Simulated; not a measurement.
# AlBrFH5N2: two geometries relaxed, part 2 of 2

Aim: relax the geometries before and after the reaction (ligand exchange), and see whether they are two minima and how far apart in energy. Meant to form: Al1–Br9, H10–N2; to break: Al1–N2, H10–Br9. The start is a guess near the saddle point, from which both ends are pulled out.

RKS PBE-D4/def2-SVP.

### 5 A restrained relaxation towards end B

Springs on the bonds that form and break draw the guess towards this end; the thresholds are loose.

Input file input.yaml:

```yaml
crystal:
  periodic: [false, false, false]
  atoms:
    - { symbol: Al, position_ang: [0.0, 0.0, 0.0] }
    - { symbol: "N", position_ang: [0.0, 0.0, 2.27] }
    - { symbol: H, position_ang: [-0.877, -0.2713, 2.8] }
    - { symbol: H, position_ang: [0.877, 0.2713, 2.8] }
    - { symbol: "N", position_ang: [1.6627, 0.0, -0.96] }
    - { symbol: H, position_ang: [2.1293, -0.9179, -1.2118] }
    - { symbol: H, position_ang: [2.1141, 0.9179, -1.2382] }
    - { symbol: F, position_ang: [-1.4635, 0.0, -0.845] }
    - { symbol: Br, position_ang: [0.57, -2.5078, 0.8545] }
    - { symbol: H, position_ang: [0.2838, -1.2487, 2.0782] }
basis:
  gaussian: { orbitals: def2-SVP }
hamiltonian:
  xc: pbe
  dispersion: d4
relax:
  f_tol: 0.15
  max_steps: 25
  restrain:
    - { distance: [0, 8], at: 2.41, k: 30.0 }
    - { distance: [9, 1], at: 1.06, k: 30.0 }
    - { distance: [0, 1], at: 3.12, k: 30.0 }
    - { distance: [9, 8], at: 2.75, k: 30.0 }
output:
  orbitals: {}
```

Command:

```
dft run input.yaml --threads 4 --pin off --max-ram 5120MiB --backend cpu --events-out ev --progress --plain --runs-dir out
```

Standard output:

```text
Warning: RAYON_NUM_THREADS=4 ignored (pool sized by the plan → 4); use --threads N
The last accepted step is kept in <dir> (removed where the run ends without a failure and the disk answers)
Engine: dft, aarch64-unknown-linux-gnu
Functional definition: PBE
  parameter kappa = 0.804
  parameter beta = 0.06672455060314922
  exchange = pbe_x(kappa = kappa, mu = beta*pi^2/3)
  correlation = pbe_c(beta = beta)
1320 factors; their error is unknown
mean field evaluation 1: about -82373.6525 eV, gradient 8.9e1 eV
mean field evaluation 2: about -82295.9935 eV, gradient 1.7e2 eV
mean field evaluation 4: about -82388.6080 eV, gradient 2.3e1 eV
mean field evaluation 8: about -82389.6305 eV, gradient 3.6e-1 eV
mean field evaluation 16: about -82389.5229 eV, gradient 2.4e-4 eV
mean field -82389.52294389 eV, -3027.7591225634 hartree, gradient 2.7e-5 eV, S^2 0.000000; 0 other end points of the search recorded, 0 dependent functions left out
the calculation of the forces begins
reference -82389.52298687 eV, -3027.7591241431 hartree; 38, 38 occupied and 79, 79 virtual orbitals, 1320 factors
relax step   1: F+E_penalty+E_count = -82389.73392086 eV  Δ(F+E_penalty+E_count) = +0.000e0 eV  max|allowed force component| = 2.479e0 eV/Å  E_restraint = 27.15861216 eV  max|allowed force component, restraints' pulls added| = 2.964e1 eV/Å  Δτ_max = 0.0000 Å  (29 SCF iters, accepted)
  distance Al 0 - Br 8 = 2.7100 Å
  distance H 9 - N 1 = 1.2948 Å
  distance Al 0 - N 1 = 2.2700 Å
  distance H 9 - Br 8 = 1.7790 Å
these checks for a lower state are left out or cut short: starts, cluster_reference, orbital_swaps, neighbouring_geometries, increment
1320 factors; their error is unknown
mean field -82389.96197324 eV, -3027.7752565946 hartree, gradient 1.0e-5 eV, S^2 0.000000; 0 other end points of the search recorded, 0 dependent functions left out
the calculation of the forces begins
reference -82389.96201573 eV, -3027.7752581561 hartree; 38, 38 occupied and 79, 79 virtual orbitals, 1320 factors
relax step   2: F+E_penalty+E_count = -82390.16886349 eV  Δ(F+E_penalty+E_count) = -4.349e-1 eV  max|allowed force component| = 3.546e0 eV/Å  E_restraint = 12.31518658 eV  max|allowed force component, restraints' pulls added| = 1.711e1 eV/Å  Δτ_max = 0.1905 Å  (35 SCF iters, accepted)
  distance Al 0 - Br 8 = 2.6583 Å
  distance H 9 - N 1 = 1.1398 Å
  distance Al 0 - N 1 = 2.5199 Å
  distance H 9 - Br 8 = 2.1232 Å
these checks for a lower state are left out or cut short: starts, cluster_reference, orbital_swaps, neighbouring_geometries, increment
1320 factors; their error is unknown
mean field evaluation 32: about -82390.0712 eV, gradient 5.2e-5 eV
mean field -82390.07116879 eV, -3027.7792694572 hartree, gradient 7.4e-6 eV, S^2 0.000000; 0 other end points of the search recorded, 0 dependent functions left out
the calculation of the forces begins
reference -82390.07121118 eV, -3027.7792710149 hartree; 38, 38 occupied and 79, 79 virtual orbitals, 1320 factors
relax step   3: F+E_penalty+E_count = -82390.27855622 eV  Δ(F+E_penalty+E_count) = -1.097e-1 eV  max|allowed force component| = 3.564e0 eV/Å  E_restraint = 3.61719150 eV  max|allowed force component, restraints' pulls added| = 8.728e0 eV/Å  Δτ_max = 0.1949 Å  (35 SCF iters, accepted)
  distance Al 0 - Br 8 = 2.5456 Å
  distance H 9 - N 1 = 1.0090 Å
  distance Al 0 - N 1 = 2.7741 Å
  distance H 9 - Br 8 = 2.4329 Å
these checks for a lower state are left out or cut short: starts, cluster_reference, orbital_swaps, neighbouring_geometries, increment
1320 factors; their error is unknown
mean field -82390.29519488 eV, -3027.7875022641 hartree, gradient 1.5e-5 eV, S^2 0.000000; 0 other end points of the search recorded, 0 dependent functions left out
the calculation of the forces begins
reference -82390.29523804 eV, -3027.7875038502 hartree; 38, 38 occupied and 79, 79 virtual orbitals, 1320 factors
relax step   4: F+E_penalty+E_count = -82390.49674046 eV  Δ(F+E_penalty+E_count) = -2.182e-1 eV  max|allowed force component| = 2.887e0 eV/Å  E_restraint = 0.37027882 eV  max|allowed force component, restraints' pulls added| = 2.517e0 eV/Å  Δτ_max = 0.1948 Å  (28 SCF iters, accepted)
  distance Al 0 - Br 8 = 2.4249 Å
  distance H 9 - N 1 = 1.0263 Å
  distance Al 0 - N 1 = 2.9972 Å
  distance H 9 - Br 8 = 2.6591 Å
these checks for a lower state are left out or cut short: starts, cluster_reference, orbital_swaps, neighbouring_geometries, increment
1320 factors; their error is unknown
mean field -82390.77264875 eV, -3027.8050483700 hartree, gradient 5.8e-6 eV, S^2 0.000000; 0 other end points of the search recorded, 0 dependent functions left out
the calculation of the forces begins
reference -82390.77269257 eV, -3027.8050499804 hartree; 38, 38 occupied and 79, 79 virtual orbitals, 1320 factors
relax step   5: F+E_penalty+E_count = -82390.96883624 eV  Δ(F+E_penalty+E_count) = -4.721e-1 eV  max|allowed force component| = 2.336e0 eV/Å  E_restraint = 0.03137168 eV  max|allowed force component, restraints' pulls added| = 2.226e0 eV/Å  Δτ_max = 0.1993 Å  (35 SCF iters, accepted)
  distance Al 0 - Br 8 = 2.3829 Å
  distance H 9 - N 1 = 1.0568 Å
  distance Al 0 - N 1 = 3.1037 Å
  distance H 9 - Br 8 = 2.7829 Å
these checks for a lower state are left out or cut short: starts, cluster_reference, orbital_swaps, neighbouring_geometries, increment
1320 factors; their error is unknown
mean field -82390.02982175 eV, -3027.7777499814 hartree, gradient 6.5e-6 eV, S^2 0.000000; 0 other end points of the search recorded, 0 dependent functions left out
the calculation of the forces begins
reference -82390.02986589 eV, -3027.7777516035 hartree; 38, 38 occupied and 79, 79 virtual orbitals, 1320 factors
relax step   6: F+E_penalty+E_count = -82390.22416265 eV  Δ(F+E_penalty+E_count) = +7.447e-1 eV  max|allowed force component| = 6.886e0 eV/Å  E_restraint = 0.04156370 eV  max|allowed force component, restraints' pulls added| = 6.886e0 eV/Å  Δτ_max = 0.1948 Å  (35 SCF iters, rejected (line search))
  distance Al 0 - Br 8 = 2.3833 Å
  distance H 9 - N 1 = 1.0476 Å
  distance Al 0 - N 1 = 3.1116 Å
  distance H 9 - Br 8 = 2.7928 Å
these checks for a lower state are left out or cut short: starts, cluster_reference, orbital_swaps, neighbouring_geometries, increment
1320 factors; their error is unknown
mean field evaluation 64: about -82390.9933 eV, gradient 1.3e-5 eV
mean field -82390.99333667 eV, -3027.8131585014 hartree, gradient 1.3e-5 eV, S^2 0.000000; 0 other end points of the search recorded, 0 dependent functions left out
the calculation of the forces begins
reference -82390.99338098 eV, -3027.8131601300 hartree; 38, 38 occupied and 79, 79 virtual orbitals, 1320 factors
relax step   7: F+E_penalty+E_count = -82391.18920923 eV  Δ(F+E_penalty+E_count) = -2.204e-1 eV  max|allowed force component| = 1.207e0 eV/Å  E_restraint = 0.02881914 eV  max|allowed force component, restraints' pulls added| = 8.999e-1 eV/Å  Δτ_max = 0.0948 Å  (29 SCF iters, accepted)
  distance Al 0 - Br 8 = 2.3803 Å
  distance H 9 - N 1 = 1.0473 Å
  distance Al 0 - N 1 = 3.0920 Å
  distance H 9 - Br 8 = 2.7598 Å
these checks for a lower state are left out or cut short: starts, cluster_reference, orbital_swaps, neighbouring_geometries, increment
1320 factors; their error is unknown
mean field -82391.09439041 eV, -3027.8168721579 hartree, gradient 1.4e-5 eV, S^2 0.000000; 0 other end points of the search recorded, 0 dependent functions left out
the calculation of the forces begins
reference -82391.09443508 eV, -3027.8168737995 hartree; 38, 38 occupied and 79, 79 virtual orbitals, 1320 factors
relax step   8: F+E_penalty+E_count = -82391.28932307 eV  Δ(F+E_penalty+E_count) = -1.001e-1 eV  max|allowed force component| = 1.086e0 eV/Å  E_restraint = 0.03079201 eV  max|allowed force component, restraints' pulls added| = 5.302e-1 eV/Å  Δτ_max = 0.0993 Å  (28 SCF iters, accepted)
  distance Al 0 - Br 8 = 2.3816 Å
  distance H 9 - N 1 = 1.0451 Å
  distance Al 0 - N 1 = 3.0886 Å
  distance H 9 - Br 8 = 2.7558 Å
these checks for a lower state are left out or cut short: starts, cluster_reference, orbital_swaps, neighbouring_geometries, increment
1320 factors; their error is unknown
mean field -82391.12648142 eV, -3027.8180514809 hartree, gradient 2.0e-5 eV, S^2 0.000000; 0 other end points of the search recorded, 0 dependent functions left out
the calculation of the forces begins
reference -82391.12652625 eV, -3027.8180531283 hartree; 38, 38 occupied and 79, 79 virtual orbitals, 1320 factors
relax step   9: F+E_penalty+E_count = -82391.32107390 eV  Δ(F+E_penalty+E_count) = -3.175e-2 eV  max|allowed force component| = 1.054e0 eV/Å  E_restraint = 0.02905451 eV  max|allowed force component, restraints' pulls added| = 3.596e-1 eV/Å  Δτ_max = 0.1442 Å  (27 SCF iters, accepted)
  distance Al 0 - Br 8 = 2.3781 Å
  distance H 9 - N 1 = 1.0458 Å
  distance Al 0 - N 1 = 3.0944 Å
  distance H 9 - Br 8 = 2.7579 Å
these checks for a lower state are left out or cut short: starts, cluster_reference, orbital_swaps, neighbouring_geometries, increment
1320 factors; their error is unknown
mean field -82391.07884312 eV, -3027.8163008057 hartree, gradient 6.2e-6 eV, S^2 0.000000; 0 other end points of the search recorded, 0 dependent functions left out
the calculation of the forces begins
reference -82391.07888787 eV, -3027.8163024501 hartree; 38, 38 occupied and 79, 79 virtual orbitals, 1320 factors
relax step  10: F+E_penalty+E_count = -82391.27115173 eV  Δ(F+E_penalty+E_count) = +4.992e-2 eV  max|allowed force component| = 1.073e0 eV/Å  E_restraint = 0.02650231 eV  max|allowed force component, restraints' pulls added| = 1.147e0 eV/Å  Δτ_max = 0.1949 Å  (35 SCF iters, rejected (line search))
  distance Al 0 - Br 8 = 2.3817 Å
  distance H 9 - N 1 = 1.0467 Å
  distance Al 0 - N 1 = 3.0927 Å
  distance H 9 - Br 8 = 2.7430 Å
these checks for a lower state are left out or cut short: starts, cluster_reference, orbital_swaps, neighbouring_geometries, increment
1320 factors; their error is unknown
mean field -82391.14901747 eV, -3027.8188796655 hartree, gradient 6.0e-6 eV, S^2 0.000000; 0 other end points of the search recorded, 0 dependent functions left out
the calculation of the forces begins
reference -82391.14906220 eV, -3027.8188813091 hartree; 38, 38 occupied and 79, 79 virtual orbitals, 1320 factors
relax step  11: F+E_penalty+E_count = -82391.34318877 eV  Δ(F+E_penalty+E_count) = -2.211e-2 eV  max|allowed force component| = 1.136e0 eV/Å  E_restraint = 0.03085812 eV  max|allowed force component, restraints' pulls added| = 4.215e-1 eV/Å  Δτ_max = 0.0946 Å  (28 SCF iters, accepted)
  distance Al 0 - Br 8 = 2.3790 Å
  distance H 9 - N 1 = 1.0451 Å
  distance Al 0 - N 1 = 3.0905 Å
  distance H 9 - Br 8 = 2.7504 Å
these checks for a lower state are left out or cut short: starts, cluster_reference, orbital_swaps, neighbouring_geometries, increment
1320 factors; their error is unknown
mean field evaluation 96: about -82391.2601 eV, gradient 9.0e-3 eV
mean field -82391.15633978 eV, -3027.8191487552 hartree, gradient 5.9e-6 eV, S^2 0.000000; 0 other end points of the search recorded, 0 dependent functions left out
the calculation of the forces begins
reference -82391.15638446 eV, -3027.8191503974 hartree; 38, 38 occupied and 79, 79 virtual orbitals, 1320 factors
relax step  12: F+E_penalty+E_count = -82391.35023287 eV  Δ(F+E_penalty+E_count) = -7.044e-3 eV  max|allowed force component| = 1.116e0 eV/Å  E_restraint = 0.03061191 eV  max|allowed force component, restraints' pulls added| = 3.214e-1 eV/Å  Δτ_max = 0.0342 Å  (30 SCF iters, accepted)
  distance Al 0 - Br 8 = 2.3783 Å
  distance H 9 - N 1 = 1.0447 Å
  distance Al 0 - N 1 = 3.0917 Å
  distance H 9 - Br 8 = 2.7517 Å
these checks for a lower state are left out or cut short: starts, cluster_reference, orbital_swaps, neighbouring_geometries, increment
1320 factors; their error is unknown
mean field -82391.16158682 eV, -3027.8193415804 hartree, gradient 7.7e-6 eV, S^2 0.000000; 0 other end points of the search recorded, 0 dependent functions left out
the calculation of the forces begins
reference -82391.16163140 eV, -3027.8193432188 hartree; 38, 38 occupied and 79, 79 virtual orbitals, 1320 factors
relax step  13: F+E_penalty+E_count = -82391.35528236 eV  Δ(F+E_penalty+E_count) = -5.049e-3 eV  max|allowed force component| = 1.107e0 eV/Å  E_restraint = 0.03029411 eV  max|allowed force component, restraints' pulls added| = 5.424e-2 eV/Å  Δτ_max = 0.0567 Å  (29 SCF iters, accepted)
  distance Al 0 - Br 8 = 2.3772 Å
  distance H 9 - N 1 = 1.0434 Å
  distance Al 0 - N 1 = 3.0945 Å
  distance H 9 - Br 8 = 2.7541 Å
1320 factors; their error is unknown
mean field evaluation 128: about -82391.1616 eV, gradient 2.3e-4 eV
mean field -82391.16158682 eV, -3027.8193415804 hartree, gradient 9.4e-6 eV, S^2 0.000000; 1 other end points of the search recorded, 0 dependent functions left out
the calculation of the forces begins
reference -82391.16163140 eV, -3027.8193432188 hartree; 38, 38 occupied and 79, 79 virtual orbitals, 1320 factors
Total energy: -82391.35532695 eV, -3027.8264613989 hartree
Atom 0 at     0.185000    -0.610129    -0.489548 Å, force     0.037175    -0.767240     1.107394 eV/Å
Atom 1 at     0.045444    -0.130637     2.564349 Å, force     0.032619    -0.618124    -0.725257 eV/Å
Atom 2 at    -0.858091     0.126141     2.980278 Å, force     0.007776     0.015835    -0.007419 eV/Å
Atom 3 at     0.784922     0.268712     3.153284 Å, force     0.019229     0.008550     0.009224 eV/Å
Atom 4 at     1.699485     0.031958    -1.137430 Å, force    -0.042235    -0.039236    -0.021637 eV/Å
Atom 5 at     2.578296    -0.488662    -1.130709 Å, force    -0.001516     0.019423     0.029482 eV/Å
Atom 6 at     1.811422     0.932922    -1.603882 Å, force    -0.008669     0.019711    -0.005897 eV/Å
Atom 7 at    -1.299531     0.093490    -0.816640 Å, force     0.013972     0.010016     0.013160 eV/Å
Atom 8 at     0.227240    -2.810472     0.409205 Å, force    -0.022592     0.788793    -0.472199 eV/Å
Atom 9 at     0.122213    -1.169824     2.618793 Å, force    -0.035760     0.562272     0.073149 eV/Å
Dipole moment:     0.430062     0.349265     0.429490 e Å
```

Wall time 19 s (4 threads of Arm Neoverse V1, shared host); peak memory 0.17 GiB.

The steps of the relaxation:

```tsv
step	energy from step 1 (eV)	largest force component (eV/Å)
1	0.0000	2.4794
2	-0.4349	3.5455
3	-0.5446	3.5641
4	-0.7628	2.8870
5	-1.2349	2.3360
6x	-0.4902	6.8863
7	-1.4553	1.2072
8	-1.5554	1.0859
9	-1.5872	1.0544
10x	-1.5372	1.0733
11	-1.6093	1.1361
12	-1.6163	1.1157
13	-1.6214	1.1074
```

Step 1 is the start. 2 steps were tried and not accepted (6, 10; marked x where the table lists them). Energies and forces in the table leave out the springs, which the log lists apart; the run stops on the force with the springs' pull added.

After: Bond lengths: N2–H3 1.027 Å, N2–H4 1.026 Å, Al1–N5 1.768 Å, N5–H6 1.021 Å, N5–H7 1.021 Å, Al1–F8 1.675 Å, Al1–Br9 2.377 Å, N2–H10 1.043 Å. Angles: H3–N2–H4 107.7°, H3–N2–H10 107.0°, H4–N2–H10 107.7°, Al1–N5–H6 123.3°, Al1–N5–H7 125.6°, H6–N5–H7 111.0°, N5–Al1–F8 122.3°, N5–Al1–Br9 117.4°, F8–Al1–Br9 118.6°.

Pairs that crossed the distance rule for bonds on the way: came closer N2–H10; moved apart Al1–N2, Br9–H10.

### 6 Relaxing end B

It starts where the restrained run ended.

Input file input.yaml:

```yaml
crystal:
  periodic: [false, false, false]
  atoms:
    - { symbol: Al, position_ang: [0.185, -0.610129, -0.489548] }
    - { symbol: "N", position_ang: [0.045444, -0.130637, 2.564349] }
    - { symbol: H, position_ang: [-0.858091, 0.126141, 2.980278] }
    - { symbol: H, position_ang: [0.784922, 0.268712, 3.153284] }
    - { symbol: "N", position_ang: [1.699485, 0.031958, -1.13743] }
    - { symbol: H, position_ang: [2.578296, -0.488662, -1.130709] }
    - { symbol: H, position_ang: [1.811422, 0.932922, -1.603882] }
    - { symbol: F, position_ang: [-1.299531, 0.09349, -0.81664] }
    - { symbol: Br, position_ang: [0.22724, -2.810472, 0.409205] }
    - { symbol: H, position_ang: [0.122213, -1.169824, 2.618793] }
basis:
  gaussian: { orbitals: def2-SVP }
hamiltonian:
  xc: pbe
  dispersion: d4
relax:
  f_tol: 0.03
  max_steps: 50
```

Command:

```
dft run input.yaml --threads 4 --pin off --max-ram 5120MiB --backend cpu --events-out ev --progress --plain --runs-dir out
```

Standard output, shortened:

```text
Warning: RAYON_NUM_THREADS=4 ignored (pool sized by the plan → 4); use --threads N
[...]
[... 1 set-up line as earlier in the session ...]
[...]
1320 factors; their error is unknown
[...]
mean field -82391.16157753 eV, -3027.8193412392 hartree, gradient 6.4e-5 eV, S^2 0.000000; 0 other end points of the search recorded, 0 dependent functions left out
[...]
reference -82391.16162224 eV, -3027.8193428821 hartree; 38, 38 occupied and 79, 79 virtual orbitals, 1320 factors
relax step   1: F+E_penalty+E_count = -82391.35527307 eV  Δ(F+E_penalty+E_count) = +0.000e0 eV  max|allowed force component| = 1.107e0 eV/Å  Δτ_max = 0.0000 Å  (29 SCF iters, accepted)
[...]
relax step   3: F+E_penalty+E_count = -82391.93460491 eV  Δ(F+E_penalty+E_count) = -3.230e-1 eV  max|allowed force component| = 7.334e-1 eV/Å  Δτ_max = 0.1947 Å  (28 SCF iters, accepted)
[...]
Total energy: -82392.43691427 eV, -3027.8662090000 hartree
Atom 0 at     0.170706    -0.679701     0.053318 Å, force    -0.000882    -0.000564     0.001185 eV/Å
Atom 1 at     0.134803    -0.232773     2.045297 Å, force     0.001984    -0.007061    -0.004662 eV/Å
Atom 2 at    -0.715044     0.299727     2.279633 Å, force    -0.005419     0.004865     0.002674 eV/Å
Atom 3 at     0.957562     0.333315     2.297160 Å, force     0.003896     0.001615    -0.004620 eV/Å
Atom 4 at     1.675699     0.093572    -0.567473 Å, force     0.006253    -0.005996     0.000483 eV/Å
Atom 5 at     2.427571    -0.488261    -0.947643 Å, force     0.000152     0.006740     0.002086 eV/Å
Atom 6 at     1.622764     0.949743    -1.127348 Å, force    -0.004242    -0.003758     0.004122 eV/Å
Atom 7 at    -1.316101     0.048718    -0.319537 Å, force    -0.002929     0.000180    -0.002636 eV/Å
Atom 8 at     0.194999    -2.987006     0.223402 Å, force    -0.001479     0.001592    -0.003831 eV/Å
Atom 9 at     0.143443    -1.093834     2.610892 Å, force     0.002667     0.002387     0.005199 eV/Å
Dipole moment:     0.325178     0.574945     0.895806 e Å
```

Run time: 17 s. Hardware: 4 threads of Arm Neoverse V1, shared host; peak memory 0.17 GiB.

Step by step:

```tsv
step	energy from step 1 (eV)	largest force component (eV/Å)
1	0.0000	1.1074
2	-0.2563	0.6062
3	-0.5793	0.7334
4	-0.8490	1.0361
5	-1.0076	1.0335
6	-1.0190	0.6856
7	-1.0726	0.2837
8	-1.0786	0.2122
9	-1.0812	0.0331
10x	-1.0812	0.0504
11	-1.0816	0.0071
```

Step 1 is the start. 1 step was tried and not accepted (10; marked x where the table lists them).

After: Bond lengths: Al1–N2 2.042 Å, N2–H3 1.030 Å, N2–H4 1.030 Å, Al1–N5 1.802 Å, N5–H6 1.024 Å, N5–H7 1.024 Å, Al1–F8 1.697 Å, Al1–Br9 2.314 Å, N2–H10 1.030 Å. Angles (14 of 15 angles, heavy atoms first): N2–Al1–N5 104.9°, N2–Al1–F8 96.0°, N2–Al1–Br9 98.4°, N5–Al1–F8 118.1°, N5–Al1–Br9 116.4°, F8–Al1–Br9 117.0°, Al1–N2–H3 110.5°, Al1–N2–H4 110.2°, Al1–N2–H10 110.6°, Al1–N5–H6 119.8°, Al1–N5–H7 120.2°, H3–N2–H4 108.6°, H3–N2–H10 108.3°, H4–N2–H10 108.6°.

Pairs that crossed the distance rule for bonds on the way: came closer Al1–N2.

### 7 Summary of results

This closing draws on all 2 parts.

| quantity | value |
| --- | --- |
| end A | 17 moves, 2.059 eV lower |
| end B | 9 moves, 1.082 eV lower |
| largest difference between the ends | 0.02 Å |
| end B relative to end A | +0.000 eV |

**Reading.** The two relaxations end at one structure, within 0.02 Å: no second minimum was found from this start, which doesn't rule one out.
